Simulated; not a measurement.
# LiFe5 (element-swapped structure): how the settings move a single-point run, part 3 of 4

How sensitive is a single-point run of LiFe5 (element-swapped structure) to its settings? A reference run comes first, then four runs with altered input.

Reference level DFT r2SCAN, plane waves, PAW, scalar-relativistic, collinear spin. Earlier steps stand in the parts before.

### 5 Variant: occupations.method gaussian, occupations.width 0.1, eigensolver.kind davidson, dispersion d3bj

input.yaml reads:

```yaml
crystal:
  lattice:
    - [2.39781172, 4.15312863, 0.0]
    - [-2.39781172, 4.15312863, 0.0]
    - [0.0, 0.0, 3.72648788]
  atoms:
    - { symbol: Fe, position: [0.3333, 0.3334, 0.0], spin: 2.4 }
    - { symbol: Fe, position: [0.6666, 0.6667, 0.0], spin: 2.4 }
    - { symbol: Li, position: [0.0, 0.0, 0.0] }
    - { symbol: Fe, position: [0.5, 0.5, 0.5], spin: 2.5 }
    - { symbol: Fe, position: [0.5, 0.0, 0.5], spin: 2.5 }
    - { symbol: Fe, position: [0.0, 0.5, 0.5], spin: 2.5 }
kpoints:
  mp_grid: { grid: [4, 4, 5], shift: [0, 0, 0] }
magnetization:
  spin_polarized: true
scf:
  occupations: { method: gaussian, width: 0.1 }
  eigensolver: { kind: davidson }
hamiltonian:
  pseudopotentials: { kind: paw }
  xc: r2scan
  dispersion: d3bj
basis:
  ecutwfc: 500
output:
  forces: true
  stress: true
  eigenvalues: true
```

Command:

```
$ dft run input.yaml --threads 1 --pin off --max-ram 2560MiB --backend cpu --events-out ev --progress --plain --runs-dir out
```

What it wrote:

```text
Warning: the engine holds no damping parameters fitted to this dispersion correction and functional, so the run takes those fitted to r2scan beside the three-body term, which d3bj leaves out (hamiltonian.dispersion, under Limitations)
Warning: RAYON_NUM_THREADS=1 ignored (pool sized by the plan → 1); use --threads N
Engine: dft, x86_64-unknown-linux-gnu
Pseudopotentials: kind: paw
Pseudopotential: Fe, paw, valence charge 16, recommended cutoff 500 eV (meta_gga), Fe.paw
Pseudopotential: Li, paw, valence charge 3, recommended cutoff 500 eV (meta_gga), Li.paw
Functional definition: r2SCAN
  parameter k0 = 0.174
  parameter k1 = 0.065
  parameter a1 = 4.9479
  exchange = r2scan_x(k0 = k0, k1 = k1, a1 = a1)
  correlation = r2scan_c
Crystal: 6 atoms, lattice volume = 74.220 Å³
Basis set: ecut = 500 eV, 1879 PW (Γ), exchange–correlation on 144×144×120 points (64 copies of the dense FFT grid, shifted against one another)
Bands: 58, of which v1, the nominal top of the filled ones, is band 42 counted from 1 (41 counted from 0)
Symmetry: 4 space group operations
Space group: Amm2 (ITA 38), of the structure as read, at distance tolerance 4.2e-5 Å
Magnetic group: BNS 38.187 (UNI 285), of the structure as read, at distance tolerance 4.2e-5 Å
k-points: 21 of 80 (time reversal used)
Non-local potential: Fe, projectors of the file, l = 0: 3, l = 1: 2, l = 2: 3, l = 3: 1
Non-local potential: Li, projectors of the file, l = 0: 3, l = 1: 2, l = 2: 1
PAW form: soft (Blöchl's): semilocal exchange-correlation on the pseudo side does not see the compensation charge
PAW frozen core: Fe, regenerated for the run's functional (the file was generated under x = pbe(κ = 0.804, μ = 0.2195149727645171), c = pbe(β = 0.06672455060314922))
PAW one-centre angular grid: Fe, 590 points (default); XC on 160 Gauss nodes
PAW one-centre angular grid: Li, 302 points (default); XC on 327 of its mesh's 2665 points in the sphere
Initial density: superposition of atomic densities (chi_scale 0.1, normalization cell, long waves kept (reshape's long-wave potential 0.00 eV rms))
Starting moments: Σ|m| = 12.3 μB on 5 of 6 sites
Initial wavefunctions: pseudopotential atomic-orbital guess
Functional: x = r2scan, c = r2scan; τ floored in thin density (d = 2e-4 eV/Å³)
iter 1 solved again at ethr=8.24e-3 eV; its pass at ethr=1.00e-1 eV (dr2=6.84e0 eV) is discarded
SCF iter   1: F=—  HF=-22631.260424 eV  |F-HF|=—  |Δ(HF+E_count)|=         —  Δρ=8.62e-2 (↑5.23e-2 ↓8.62e-2)  dr2=8.16e0  dr2_τ=4.68e-2  dr2_m=5.74e-1  M=11.446 μB ∫|m|=11.821 μB  β_m=1.00  ethr=8.24e-3  ⟨swp⟩=4.4  Hψ=12746  notcnv=0
Mixer restart at iter 1: flushing history
eigensolver tolerance schedule calibrated: the retry pair's looser diagonalisation under-reported the residual by θ = 0.16 (0.15/decade); ethr = c·dr2/N_el runs at the constant in force after the calibration composes with the one it found (an armed cap, an earlier calibration), c = 4.5e-2
preconditioner: auto → Kerker (q_TF=auto, 2.780 Å⁻¹)  [metal: Δε(μ)=0.073 eV  Ē_g=7.845 eV  σ=0.100 eV  W_gap=0.38  n_scr=26 (ndim 8)  ℏωp=27.6 eV  f_vac=0.000  D(μ)=4.35/eV (n_scr^D=44)]
spin=Collinear: Kerker preconditioning applied to the charge; magnetization (m = ρ↑ − ρ↓) channel mixes plain (no charge-response kernel on spin).
SCF iter   2: F=—  HF=-22628.833366 eV  |F-HF|=—  |Δ(HF+E_count)|=    2.43e0  Δρ=2.86e-2 (↑1.30e-2 ↓2.86e-2)  dr2=8.62e-1  dr2_τ=4.14e-2  dr2_m=1.57e-1  M=11.449 μB ∫|m|=12.230 μB  β_m=1.00  ethr=4.42e-3  ⟨swp⟩=4.8  Hψ=7241  notcnv=0  defer=1  κ⁻¹=1.0e0(r=1)
SCF iter   3: F=—  HF=-22630.218271 eV  |F-HF|=—  |Δ(HF+E_count)|=    1.38e0  Δρ=1.20e-2 (↑1.05e-2 ↓1.20e-2)  dr2=6.22e-1  dr2_τ=1.74e-3  dr2_m=3.64e-3  M=11.358 μB ∫|m|=12.363 μB  β_m=1.00  ethr=4.67e-4  ⟨swp⟩=2.9  Hψ=5148  notcnv=0  κ⁻¹=3.1e-2(r=2)
SCF iter   4: F=—  HF=-22631.338670 eV  |F-HF|=—  |Δ(HF+E_count)|=    1.12e0  Δρ=1.12e-2 (↑1.12e-2 ↓9.63e-3)  dr2=5.99e-1  dr2_τ=8.61e-4  dr2_m=3.29e-3  M=11.336 μB ∫|m|=12.449 μB  β_m=1.00  ethr=3.37e-4  ⟨swp⟩=3.7  Hψ=5323  notcnv=0  defer=2  κ⁻¹=2.0e-3(r=3)
SCF iter   5: F=—  HF=-22632.522753 eV  |F-HF|=—  |Δ(HF+E_count)|=    1.18e0  Δρ=1.07e-2 (↑1.07e-2 ↓5.27e-3)  dr2=3.33e-1  dr2_τ=7.57e-4  dr2_m=1.48e-2  M=11.460 μB ∫|m|=12.721 μB  β_m=1.00  ethr=3.24e-4  ⟨swp⟩=4.5  Hψ=7575  notcnv=0  defer=1  κ⁻¹=3.5e-4(r=4)
SCF iter   6: F=—  HF=-22632.401871 eV  |F-HF|=—  |Δ(HF+E_count)|=   1.21e-1  Δρ=4.36e-3 (↑3.73e-3 ↓4.36e-3)  dr2=5.88e-2  dr2_τ=1.19e-3  dr2_m=2.91e-3  M=11.683 μB ∫|m|=12.868 μB  β_m=1.00  ethr=1.80e-4  ⟨swp⟩=4.2  Hψ=5730  notcnv=0  defer=2  κ⁻¹=1.8e-4(r=5)
SCF iter   7: F=—  HF=-22632.486348 eV  |F-HF|=—  |Δ(HF+E_count)|=         —  Δρ=1.59e-2 (↑1.59e-2 ↓1.58e-2)  dr2=2.24e-2  dr2_τ=2.70e-3  dr2_m=1.65e-1  M=12.513 μB ∫|m|=13.655 μB  β_m=1.00  ethr=3.18e-5  ⟨swp⟩=3.9  Hψ=6298  notcnv=0  defer=2
Mixer restart at iter 7: flushing history
SCF iter   8: F=—  HF=-22632.468960 eV  |F-HF|=—  |Δ(HF+E_count)|=   1.74e-2  Δρ=1.07e-2 (↑1.07e-2 ↓5.08e-3)  dr2=1.15e-1  dr2_τ=2.90e-4  dr2_m=6.68e-3  M=12.393 μB ∫|m|=13.534 μB  β_m=1.00  ethr=2.71e-5  ⟨swp⟩=4.4  Hψ=6888  notcnv=0  defer=4
SCF iter   9: F=—  HF=-22632.457040 eV  |F-HF|=—  |Δ(HF+E_count)|=   1.19e-2  Δρ=5.06e-3 (↑1.52e-3 ↓5.06e-3)  dr2=2.13e-2  dr2_τ=7.39e-4  dr2_m=2.94e-3  M=12.478 μB ∫|m|=13.606 μB  β_m=1.00  ethr=2.71e-5  ⟨swp⟩=4.0  Hψ=6287  notcnv=0  κ⁻¹=1.0e0(r=1)
SCF iter  10: F=—  HF=-22632.462576 eV  |F-HF|=—  |Δ(HF+E_count)|=   5.54e-3  Δρ=2.44e-3 (↑1.19e-3 ↓2.44e-3)  dr2=4.86e-3  dr2_τ=8.49e-5  dr2_m=1.26e-3  M=12.572 μB ∫|m|=13.682 μB  β_m=1.00  ethr=1.15e-5  ⟨swp⟩=3.0  Hψ=5326  notcnv=0  κ⁻¹=7.2e-2(r=2)
SCF iter  11: F=—  HF=-22632.463218 eV  |F-HF|=—  |Δ(HF+E_count)|=   6.42e-4  Δρ=9.14e-4 (↑8.05e-4 ↓9.14e-4)  dr2=1.44e-3  dr2_τ=8.92e-6  dr2_m=7.94e-5  M=12.664 μB ∫|m|=13.754 μB  β_m=1.00  ethr=2.63e-6  ⟨swp⟩=3.2  Hψ=5123  notcnv=0  κ⁻¹=3.0e-3(r=3)
SCF iter  12: F=—  HF=-22632.465199 eV  |F-HF|=—  |Δ(HF+E_count)|=   1.98e-3  Δρ=5.57e-4 (↑5.34e-4 ↓5.57e-4)  dr2=5.98e-4  dr2_τ=5.03e-6  dr2_m=7.03e-6  M=12.724 μB ∫|m|=13.802 μB  β_m=1.00  ethr=7.82e-7  ⟨swp⟩=4.0  Hψ=5723  notcnv=0  κ⁻¹=8.2e-4(r=4)
SCF iter  13: F=—  HF=-22632.467721 eV  |F-HF|=—  |Δ(HF+E_count)|=   2.52e-3  Δρ=4.03e-4 (↑4.03e-4 ↓3.43e-4)  dr2=2.94e-4  dr2_τ=1.30e-6  dr2_m=3.25e-6  M=12.785 μB ∫|m|=13.855 μB  β_m=1.00  ethr=3.24e-7  ⟨swp⟩=4.1  Hψ=7196  notcnv=0  κ⁻¹=1.3e-4(r=5)
SCF iter  14: F=—  HF=-22632.467650 eV  |F-HF|=—  |Δ(HF+E_count)|=   7.05e-5  Δρ=3.84e-4 (↑3.84e-4 ↓3.03e-4)  dr2=8.52e-5  dr2_τ=2.17e-6  dr2_m=6.09e-5  M=12.781 μB ∫|m|=13.855 μB  β_m=1.00  ethr=1.59e-7  ⟨swp⟩=4.0  Hψ=4958  notcnv=0  κ⁻¹=6.8e-5(r=6)
SCF iter  15: F=—  HF=-22632.467773 eV  |F-HF|=—  |Δ(HF+E_count)|=   1.23e-4  Δρ=2.10e-4 (↑2.10e-4 ↓1.40e-4)  dr2=3.06e-5  dr2_τ=2.62e-7  dr2_m=1.10e-5  M=12.789 μB ∫|m|=13.861 μB  β_m=1.00  ethr=4.61e-8  ⟨swp⟩=4.0  Hψ=5775  notcnv=0  defer=1  κ⁻¹=5.8e-5(r=7)
SCF iter  16: F=—  HF=-22632.467804 eV  |F-HF|=—  |Δ(HF+E_count)|=   3.12e-5  Δρ=3.68e-4 (↑3.68e-4 ↓1.48e-4)  dr2=3.43e-5  dr2_τ=7.12e-7  dr2_m=4.10e-5  M=12.793 μB ∫|m|=13.865 μB  β_m=1.00  ethr=1.66e-8  ⟨swp⟩=4.1  Hψ=6817  notcnv=0  defer=1  κ⁻¹=1.8e-5(r=8)
SCF iter  17: F=—  HF=-22632.467824 eV  |F-HF|=—  |Δ(HF+E_count)|=   1.99e-5  Δρ=1.78e-4 (↑1.78e-4 ↓8.09e-5)  dr2=1.26e-5  dr2_τ=2.07e-7  dr2_m=9.52e-6  M=12.794 μB ∫|m|=13.865 μB  β_m=1.00  ethr=1.66e-8  ⟨swp⟩=3.1  Hψ=5282  notcnv=0  defer=1  κ⁻¹=3.9e-5(r=8)
SCF iter  18: F=—  HF=-22632.467815 eV  |F-HF|=—  |Δ(HF+E_count)|=   9.66e-6  Δρ=5.47e-5 (↑2.51e-5 ↓5.47e-5)  dr2=2.56e-6  dr2_τ=2.62e-8  dr2_m=4.10e-7  M=12.793 μB ∫|m|=13.864 μB  β_m=1.00  ethr=6.84e-9  ⟨swp⟩=4.0  Hψ=5349  notcnv=0  defer=1  κ⁻¹=7.4e-5(r=8)
SCF iter  19: F=—  HF=-22632.467819 eV  |F-HF|=—  |Δ(HF+E_count)|=   4.18e-6  Δρ=6.05e-5 (↑6.05e-5 ↓2.58e-5)  dr2=2.61e-6  dr2_τ=1.46e-8  dr2_m=4.30e-7  M=12.791 μB ∫|m|=13.863 μB  β_m=1.00  ethr=1.39e-9  ⟨swp⟩=3.9  Hψ=5407  notcnv=0  κ⁻¹=1.4e-4(r=8)
SCF iter  20: F=—  HF=-22632.467822 eV  |F-HF|=—  |Δ(HF+E_count)|=   3.29e-6  Δρ=2.31e-5 (↑1.52e-5 ↓2.31e-5)  dr2=6.73e-7  dr2_τ=4.55e-9  dr2_m=1.58e-8  M=12.790 μB ∫|m|=13.862 μB  β_m=1.00  ethr=1.39e-9  ⟨swp⟩=3.6  Hψ=5288  notcnv=0  κ⁻¹=3.0e-5(r=8)
SCF iter  21: F=—  HF=-22632.467822 eV  |F-HF|=—  |Δ(HF+E_count)|=   3.79e-7  Δρ=1.69e-5 (↑1.69e-5 ↓9.68e-6)  dr2=3.01e-7  dr2_τ=8.17e-10  dr2_m=2.47e-8  M=12.790 μB ∫|m|=13.862 μB  β_m=1.00  ethr=3.64e-10  ⟨swp⟩=3.1  Hψ=4733  notcnv=0  κ⁻¹=5.6e-5(r=8)
SCF iter  22: F=—  HF=-22632.467822 eV  |F-HF|=—  |Δ(HF+E_count)|=   1.32e-7  Δρ=6.27e-6 (↑5.03e-6 ↓6.27e-6)  dr2=4.92e-8  dr2_τ=5.60e-10  dr2_m=6.60e-9  M=12.790 μB ∫|m|=13.862 μB  β_m=1.00  ethr=1.63e-10  ⟨swp⟩=3.8  Hψ=5204  notcnv=0  defer=1  κ⁻¹=3.8e-5(r=8)
SCF iter  23: F=—  HF=-22632.467822 eV  |F-HF|=—  |Δ(HF+E_count)|=   9.26e-9  Δρ=4.28e-6 (↑3.06e-6 ↓4.28e-6)  dr2=2.03e-8  dr2_τ=2.71e-10  dr2_m=1.28e-9  M=12.790 μB ∫|m|=13.862 μB  β_m=1.00  ethr=2.66e-11  ⟨swp⟩=4.2  Hψ=6784  notcnv=0  κ⁻¹=5.8e-5(r=8)
SCF iter  24: F=—  HF=-22632.467823 eV  |F-HF|=—  |Δ(HF+E_count)|=   3.76e-8  Δρ=3.54e-6 (↑2.18e-6 ↓3.54e-6)  dr2=1.29e-8  dr2_τ=1.63e-10  dr2_m=9.37e-10  M=12.790 μB ∫|m|=13.862 μB  β_m=1.00  ethr=1.10e-11  ⟨swp⟩=3.4  Hψ=5054  notcnv=0  κ⁻¹=1.8e-5(r=8)
SCF iter  25: F=—  HF=-22632.467823 eV  |F-HF|=—  |Δ(HF+E_count)|=   1.67e-8  Δρ=2.38e-6 (↑1.74e-6 ↓2.38e-6)  dr2=6.90e-9  dr2_τ=6.74e-11  dr2_m=4.73e-10  M=12.790 μB ∫|m|=13.862 μB  β_m=1.00  ethr=6.96e-12  ⟨swp⟩=3.8  Hψ=5158  notcnv=0  κ⁻¹=4.9e-6(r=8)
SCF iter  26: F=-22632.467823 eV  HF=-22632.467823 eV  |F-HF|=4.22e-8  |Δ(HF+E_count)|=   9.38e-9  Δρ=5.95e-6 (↑2.61e-6 ↓5.95e-6)  dr2=5.86e-8  dr2_τ=2.40e-10  dr2_m=2.38e-9  M=12.790 μB ∫|m|=13.862 μB  ethr=3.74e-12  ⟨swp⟩=3.5  Hψ=5068  notcnv=0  defer=1
SCF 1 converged in 26 iterations: F = -22632.467823 eV  dr2 = 5.86e-8
  Residual-converged pass: ⟨swp⟩=2.5  Hψ=3561  notcnv=0  max |occ|·‖R‖ = 6.7e-6 eV (tolerance 6.7e-6 eV)  dr2=5.84e-8  dr2_τ=2.34e-10  dr2_m=2.35e-9  dr2_onsite=1.71e-8  max |Δocc| = 9.2e-11
the search or the solves at the SCF's close seem to have found levels that the self-consistency loop had missed (the run counts 1). By its estimate they hold under 1e-12 electrons; where the run keeps them, the occupations were computed again with them
this state was not tested for a lower state beside it, because the mixer in use, unlike msr1, does not test its closes by its own steps (another_mixer; see scf.mixing.algorithm and scf.lower_state_search)
SCF converged after 26 iterations
Magnetization: 12.7899 μB (47.8949 up, 35.1051 down)
Absolute magnetization: 13.8639 μB (∫|ρ↑−ρ↓|, with the PAW one-centre terms)
Spin contamination: 0.4562 ħ² per cell (⟨S²⟩ above its minimum at these occupations)
Per-site moments (μB) at R_I (Å): [(2.555338977080435, 0.9574792554857597), (2.5553389770804356, 0.9574792554857596), (-0.10925997236477308, 1.1419968007038537), (2.6591914238119925, 0.9574792554857596), (2.659410263167632, 0.9574794458315911), (2.6594102631676333, 0.957479445831591)]
Free energy (F): -22632.467823 eV
Harris-Foulkes:  -22632.467823 eV  (|F-HF|=4.22e-8)
Internal energy: -22632.436052 eV  (E = F + TS)
E sigma→0 (E₀):  -22632.451937 eV
Entropy (-TS):   -0.031771 eV (-5.295 meV/atom)
Fermi energy:    14.198981 eV
--- Per-component energies (eV) ---
  E_band       = -1554.525711
  E_kinetic    = 1786.245199
  E_local      = -13881.463890  (includes V_loc(G=0)·N_el)
  E_nonlocal   = 1084.390831
  E_hartree    = 5943.952706
  E_xc         = -577.604096
  E_vxc        = -858.290218  (∫ρ·V_xc dr)
  E_paw        = -6923.238753  (= ΣΔE_a)
  E_vpaw       = -1635.804319  (= ΣTr[D̂ρ^β])
  E_aug_tail   = 0.001250  (compensation charges beyond the density's cutoff)
  E_vtau       = 62.498002  (kinetic-family band-sum trace: ∫τ·v_τ [+ j·A + Jᵃ·Aᵃ] dr)
  E_ewald      = -10062.389011
  E_disp       = -0.882913  (pairwise vdW)
  E_core_change = -1.447375  (= ΣΔE_core)
  E_smearing   = -0.031771  (= −TS)
  E_closure    = 0.000000  (closes the sum)
  Σ components = -22632.467823   (vs F -22632.467823, Δ=0.00e0)
--- Forces (eV/Å), atoms counted from 1 ---
  atom   1  Fe     0.00108039    -0.00065415     0.00000000
  atom   2  Fe     0.00108039     0.00065415    -0.00000000
  atom   3  Li    -0.00046830     0.00000000     0.00000000
  atom   4  Fe     0.00014003     0.00000000    -0.00000000
  atom   5  Fe    -0.00091589     0.00060983     0.00000000
  atom   6  Fe    -0.00091589    -0.00060983     0.00000000
  max |Σ_I F_I| component: 7.25e-7 eV/Å
--- Stress (GPa, compression-positive) ---
       14.146057       0.000000      -0.000000
        0.000000      14.152386       0.000000
       -0.000000       0.000000      22.872450
  P = ⅓ Tr σ = 17.0570 GPa (170.570 kbar)
--- Band table (eV; the first three rows and the last of 42) ---
  k-point 0 ↑: bands = ["-77.8045", "-77.7128", "-77.7125", "-77.5035", "-77.4909", "-42.7050", "-42.7021", "-42.7020", "-42.5987", "-42.4899", "-42.4145", "-42.4142", "-42.2997", "-42.2994", "-42.2937", "-42.2933", "-42.1412", "-42.0707", "-42.0704", "-41.9103", "-32.1737", "6.1270", "8.2572", "9.7633", "9.7637", "9.9398", "9.9399", "10.0689", "10.2206", "10.2474", "10.2475", "10.7406", "11.2192", "11.2192", "11.4460", "11.4461", "12.0470", "12.0474", "12.2600", "12.4036", "12.4038", "12.4182", "13.0614", "13.0614", "14.0275", "14.4404", "14.4411", "16.4951", "16.7016", "16.7021", "16.7328", "18.5033", "18.5035", "21.4850", "23.6664", "26.0810", "26.5376", "26.5381"]
  k-point 1 ↑: bands = ["-77.7969", "-77.7127", "-77.7125", "-77.5034", "-77.4985", "-42.6982", "-42.6980", "-42.6651", "-42.6446", "-42.4979", "-42.4976", "-42.4899", "-42.2842", "-42.2839", "-42.2096", "-42.2091", "-42.0905", "-42.0903", "-42.0726", "-41.9748", "-32.1735", "6.5971", "8.5098", "9.2220", "9.8333", "9.8334", "9.8478", "9.8480", "10.1461", "10.1461", "10.2185", "11.0183", "11.0184", "11.6734", "11.6734", "11.9177", "12.1010", "12.2395", "12.4449", "12.4451", "12.5326", "12.5330", "13.2771", "13.2772", "13.7880", "13.7887", "14.0277", "14.7594", "16.3988", "17.3184", "17.3187", "18.3750", "18.3753", "21.8469", "24.1583", "24.1586", "25.4003", "25.7974"]
  k-point 2 ↑: bands = ["-77.7837", "-77.7126", "-77.7124", "-77.5118", "-77.5032", "-42.7482", "-42.6920", "-42.6917", "-42.5735", "-42.5732", "-42.5085", "-42.4898", "-42.2479", "-42.2475", "-42.1338", "-42.1337", "-42.1329", "-42.1324", "-42.1176", "-41.9861", "-32.1732", "7.6772", "8.6263", "9.1930", "9.4424", "9.4425", "9.8313", "9.8314", "10.0698", "10.5599", "10.5601", "11.4311", "11.4317", "11.5148", "11.5198", "11.5198", "12.1634", "12.2067", "12.4688", "12.4690", "12.4847", "12.4853", "13.1744", "13.1746", "13.2190", "13.9393", "13.9397", "14.0282", "16.1037", "18.0534", "18.0538", "18.5657", "18.5658", "21.5431", "21.5436", "21.9849", "23.9672", "23.9678"]
  k-point 20 ↓: bands = ["-73.6829", "-73.6537", "-73.6226", "-73.5762", "-73.5734", "-38.8879", "-38.7344", "-38.6413", "-38.6052", "-38.5409", "-38.3786", "-38.3647", "-38.2917", "-38.2861", "-38.2424", "-38.2167", "-38.1621", "-38.1553", "-38.1361", "-38.1192", "-32.2230", "9.3318", "10.2411", "11.0197", "11.4410", "11.8024", "11.8056", "12.6473", "13.1019", "13.1294", "13.1956", "13.3127", "13.3969", "13.9231", "14.0975", "14.1556", "14.5780", "14.7580", "14.8688", "15.4085", "16.3301", "16.4236", "16.4677", "16.7018", "16.7801", "17.1145", "17.1604", "17.6931", "17.7057", "18.2587", "18.2734", "18.7560", "21.8816", "23.3041", "26.5886", "27.1438", "27.1601", "27.7680"]
```

Run time: 62 s. Hardware: 1 thread of AMD EPYC 9R45 (Zen 5), shared host; peak memory 0.71 GiB.

The energy moves by -147.1 meV/atom, nearly all of it the dispersion term itself (-147.2 meV/atom); that offset belongs to the model and is no gain or loss of stability; the pressure goes from 18.3 to 17.1 GPa and the absolute moment goes from 13.69 to 13.86 μB. The damping parameters are borrowed, as the log notes.

[end of part 3 of 4]
